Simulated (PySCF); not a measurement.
# C₆H₁₀O: a tour of settings, part 2 of 2

PySCF 2.14.0. Atoms count from 0. Earlier steps stand in the parts before.

## Step 5: Shielding tensors: HSE06/pcSseg-1

What the job is given:

```
{"job": {"kind": "nmr", "xc": "HSE06", "basis": "pcSseg-1", "pop": false}, "charge": 0, "multiplicity": 1}
C      2.360054     0.000319     0.281321
O      1.315654     0.937408     0.141954
C      0.054503     0.376537     0.136699
C     -1.243005     1.185223     0.001180
C     -1.673745    -0.286743     0.119553
C     -0.547548    -0.633282    -0.869177
C     -0.645032    -0.433957     1.253620
H      2.278626    -0.546565     1.226789
H      2.363259    -0.716049    -0.547197
H      3.285915     0.571677     0.271137
H     -1.492900     1.843056     0.829584
H     -1.410955     1.675604    -0.954172
H     -2.686570    -0.669331     0.109114
H     -0.668607    -0.291873    -1.894587
H     -0.167794    -1.652534    -0.837195
H     -0.856148     0.090693     2.182550
H     -0.272704    -1.438152     1.446250
```

Method: GIAO HSE06/pcSseg-1 NMR shielding, non-relativistic, gas phase.

What it wrote:

```text
coarse grid: 13808 points
cycle   1  E = -309.2875612277  dE =  1.124e+00  |g| = 5.845e-01  |ddm| = 3.613e+00
cycle   2  E = -309.2295141358  dE =  5.805e-02  |g| = 8.137e-01  |ddm| = 1.327e+00
cycle   3  E = -309.3581834045  dE = -1.287e-01  |g| = 9.263e-02  |ddm| = 8.830e-01
cycle   4  E = -309.3594912462  dE = -1.308e-03  |g| = 4.221e-02  |ddm| = 9.860e-02
cycle   5  E = -309.3598788178  dE = -3.876e-04  |g| = 5.648e-03  |ddm| = 3.759e-02
cycle   6  E = -309.3598839210  dE = -5.103e-06  |g| = 2.545e-03  |ddm| = 6.637e-03
final grid: 132176 points
cycle   7  E = -309.4160511138  dE = -5.402e-05  |g| = 9.817e-03  |ddm| = 4.257e-02
cycle   8  E = -309.4160213813  dE =  2.973e-05  |g| = 1.516e-02  |ddm| = 2.152e-02
cycle   9  E = -309.4160739764  dE = -5.260e-05  |g| = 1.133e-03  |ddm| = 1.279e-02
cycle  10  E = -309.4160742380  dE = -2.616e-07  |g| = 2.140e-04  |ddm| = 1.193e-03
cycle  11  E = -309.4160742442  dE = -6.174e-09  |g| = 9.415e-05  |ddm| = 2.513e-04
cycle  12  E = -309.4160742460  dE = -1.847e-09  |g| = 1.727e-05  |ddm| = 7.959e-05
cycle  13  E = -309.4160742461  dE = -6.287e-11  |g| = 3.011e-06  |ddm| = 1.666e-05
converged SCF energy = -309.4160742461

GIAO shielding tensors (ppm)
atom      isotropic    diamagn.    paramagn.     s11        s22        s33       span
  0 C      130.942     244.442    -113.499    101.892    108.745    182.191     80.299
  1 O      276.940     394.455    -117.515    229.629    263.597    337.594    107.965
  2 C      116.068     236.562    -120.493     85.036     89.981    173.188     88.152
  3 C      132.011     252.635    -120.624    125.774    134.929    135.331      9.556
  4 C      167.933     254.478     -86.545    166.287    167.288    170.222      3.935
  5 C      135.415     251.574    -116.159    125.107    132.190    148.946     23.840
  6 C      135.420     253.713    -118.292    125.098    132.217    148.946     23.848
  7 H       28.395      29.397      -1.002     24.620     26.396     34.171      9.551
  8 H       28.394      29.655      -1.261     24.617     26.388     34.178      9.561
  9 H       28.007      27.957       0.050     23.940     25.580     34.500     10.560
 10 H       29.857      31.697      -1.841     26.171     27.358     36.041      9.869
 11 H       29.856      31.650      -1.794     26.171     27.358     36.039      9.868
 12 H       29.501      32.289      -2.789     25.249     25.269     37.984     12.734
 13 H       30.194      31.670      -1.476     26.306     27.475     36.801     10.494
 14 H       29.764      31.974      -2.210     26.420     27.492     35.380      8.961
 15 H       30.193      31.898      -1.705     26.305     27.475     36.799     10.494
 16 H       29.765      32.224      -2.460     26.424     27.490     35.380      8.956
```

It took 45 s on 1 thread of Arm Neoverse V1, shared host; peak memory 0.91 GiB.

Key values: δ C2 70.2, C0 55.3, C3 51.9, C4 18.3, H7 3.45, H12 2.22 ppm (means over like atoms).

## Step 6: Nuclear shieldings: PBE0/pcSseg-1

Settings changed since step 5:

```diff
@@ -1,2 +1,2 @@
-{"job": {"kind": "nmr", "xc": "HSE06", "basis": "pcSseg-1", "pop": false}, "charge": 0, "multiplicity": 1}
+{"job": {"kind": "nmr", "xc": "PBE0", "basis": "pcSseg-1", "pop": true}, "charge": 0, "multiplicity": 1}
 C      2.360054     0.000319     0.281321
```

With the program's defaults for keys left out, this is: GIAO PBE0/pcSseg-1 NMR shielding, non-relativistic, gas phase.

What it wrote:

```text
coarse grid: 13808 points
cycle   1  E = -309.2717692261  dE =  1.188e+00  |g| = 5.588e-01  |ddm| = 3.605e+00
cycle   2  E = -309.2337539234  dE =  3.802e-02  |g| = 7.368e-01  |ddm| = 1.168e+00
cycle   3  E = -309.3357107750  dE = -1.020e-01  |g| = 8.099e-02  |ddm| = 7.279e-01
cycle   4  E = -309.3366899315  dE = -9.792e-04  |g| = 3.758e-02  |ddm| = 8.123e-02
cycle   5  E = -309.3369963929  dE = -3.065e-04  |g| = 4.798e-03  |ddm| = 3.302e-02
cycle   6  E = -309.3370005176  dE = -4.125e-06  |g| = 1.895e-03  |ddm| = 5.201e-03
final grid: 132176 points
cycle   7  E = -309.3906953436  dE = -3.721e-05  |g| = 1.330e-02  |ddm| = 3.963e-02
cycle   8  E = -309.3906506186  dE =  4.472e-05  |g| = 2.024e-02  |ddm| = 2.490e-02
cycle   9  E = -309.3907323041  dE = -8.169e-05  |g| = 1.254e-03  |ddm| = 1.516e-02
cycle  10  E = -309.3907326443  dE = -3.401e-07  |g| = 2.261e-04  |ddm| = 1.412e-03
cycle  11  E = -309.3907326528  dE = -8.525e-09  |g| = 8.602e-05  |ddm| = 2.734e-04
cycle  12  E = -309.3907326543  dE = -1.484e-09  |g| = 2.260e-05  |ddm| = 7.726e-05
cycle  13  E = -309.3907326544  dE = -1.127e-10  |g| = 2.574e-06  |ddm| = 2.107e-05
converged SCF energy = -309.3907326544

GIAO shielding tensors (ppm)
atom      isotropic    diamagn.    paramagn.     s11        s22        s33       span
  0 C      131.756     244.486    -112.731    102.808    109.570    182.889     80.081
  1 O      278.124     394.369    -116.245    230.985    264.862    338.526    107.541
  2 C      116.932     236.414    -119.482     85.916     90.831    174.050     88.135
  3 C      132.764     252.673    -119.909    126.683    135.483    136.126      9.442
  4 C      168.571     254.347     -85.776    166.839    167.816    171.058      4.219
  5 C      136.125     251.602    -115.478    126.022    132.890    149.462     23.440
  6 C      136.131     253.761    -117.630    126.013    132.917    149.462     23.449
  7 H       28.396      29.381      -0.985     24.605     26.400     34.181      9.576
  8 H       28.394      29.633      -1.239     24.603     26.392     34.188      9.585
  9 H       28.005      27.963       0.041     23.924     25.569     34.522     10.598
 10 H       29.846      31.689      -1.844     26.147     27.337     36.052      9.905
 11 H       29.845      31.634      -1.789     26.147     27.338     36.051      9.903
 12 H       29.503      32.322      -2.819     25.233     25.254     38.023     12.790
 13 H       30.182      31.650      -1.468     26.285     27.452     36.808     10.523
 14 H       29.756      31.945      -2.189     26.403     27.472     35.393      8.989
 15 H       30.181      31.891      -1.710     26.284     27.453     36.807     10.522
 16 H       29.756      32.200      -2.444     26.407     27.471     35.392      8.985
```

It took 25 s on 1 thread of Arm Neoverse V1, shared host; peak memory 0.81 GiB.

In short: δ C2 70.0, C0 55.2, C3 51.9, C4 18.4, H7 3.45, H12 2.21 ppm (means over like atoms).

## Step 7: Comparing the runs: electronic excitations

Excitations and ground-state properties, with basis size and wall time:

```
           run  lowest singlet (eV)  brightest (eV)      f  gap (eV)  α (Å³)  μ (D)  functions  time
   PW91/6-31G*                 7.59            9.73  0.057      7.53    9.24   1.10        118  43 s
OLYP/def2-SVPD                 5.71            7.61  0.033      5.67   10.81   1.19        223  49 s
```

## Step 8: Run by run: NMR shifts

Isotropic shieldings (ppm) of some atoms, chosen among heavy atoms and hydrogens apart, means over like atoms, with basis size and wall time:

```
                          run     C2     C0     C3     C4     H7    H12     O1  functions  time
PBE0/pcSseg-0 in acetonitrile  130.2  138.1  142.2  179.2  29.44  30.95  308.5         83  10 s
               HSE06/pcSseg-1  116.1  130.9  134.3  167.9  28.27  29.50  276.9        169  45 s
                PBE0/pcSseg-1  116.9  131.8  135.0  168.6  28.26  29.50  278.1        169  25 s
```

## Step 9: Summary of results

What follows sums up all 2 parts.

| quantity | value |
| --- | --- |
| lowest singlet (PW91/6-31G*) | 7.59 eV (163 nm), f = 0.006 |
| brightest single state of those computed | state 14, 9.73 eV, f = 0.057 |
| potential on the surface of density 0.002 e/bohr³, 1st and 99th percentile | -1.37 V and 0.64 V |
| shieldings of C, H, O (PBE0/pcSseg-0, acetonitrile, a mean where the table joins atoms) | C2 130.2, C0 138.1, C3 142.2, C4 179.2, H7 29.4, H12 30.9, H10 31.0, O1 308.5 ppm |
| range of the lowest singlet | 5.71 to 7.59 eV |
| range of the shielding of O1 | 276.9 to 308.5 ppm |

Single values in the summary come from the first sound run of each kind (PW91/6-31G*; PBE0/pcSseg-0), which need not be the best level. The lowest singlet, at 7.59 eV, is HOMO→LUMO 0.99 and is weak; of the 25 states computed, the strongest absorption comes from state 14 at 9.73 eV. At PW91/6-31G*, states above −ε(HOMO) (5.50 eV) lie where TDDFT describes them poorly and they hang on the basis; all those computed, the lowest too, are among them. The basis of PW91/6-31G* has no diffuse functions, so Rydberg states are missing and the high states are unreliable. The lowest singlet runs from 5.71 eV (OLYP/def2-SVPD) to 7.59 eV (PW91/6-31G*), while the orbital gap spans 5.67 to 7.53 eV. The lowest state need not be the same one in every run. The runs solved for a few states only, so the brightest column depends on that window. Across the 3 runs the shielding of O1 moves most, between 276.9 (HSE06/pcSseg-1) and 308.5 ppm (PBE0/pcSseg-0 in acetonitrile).
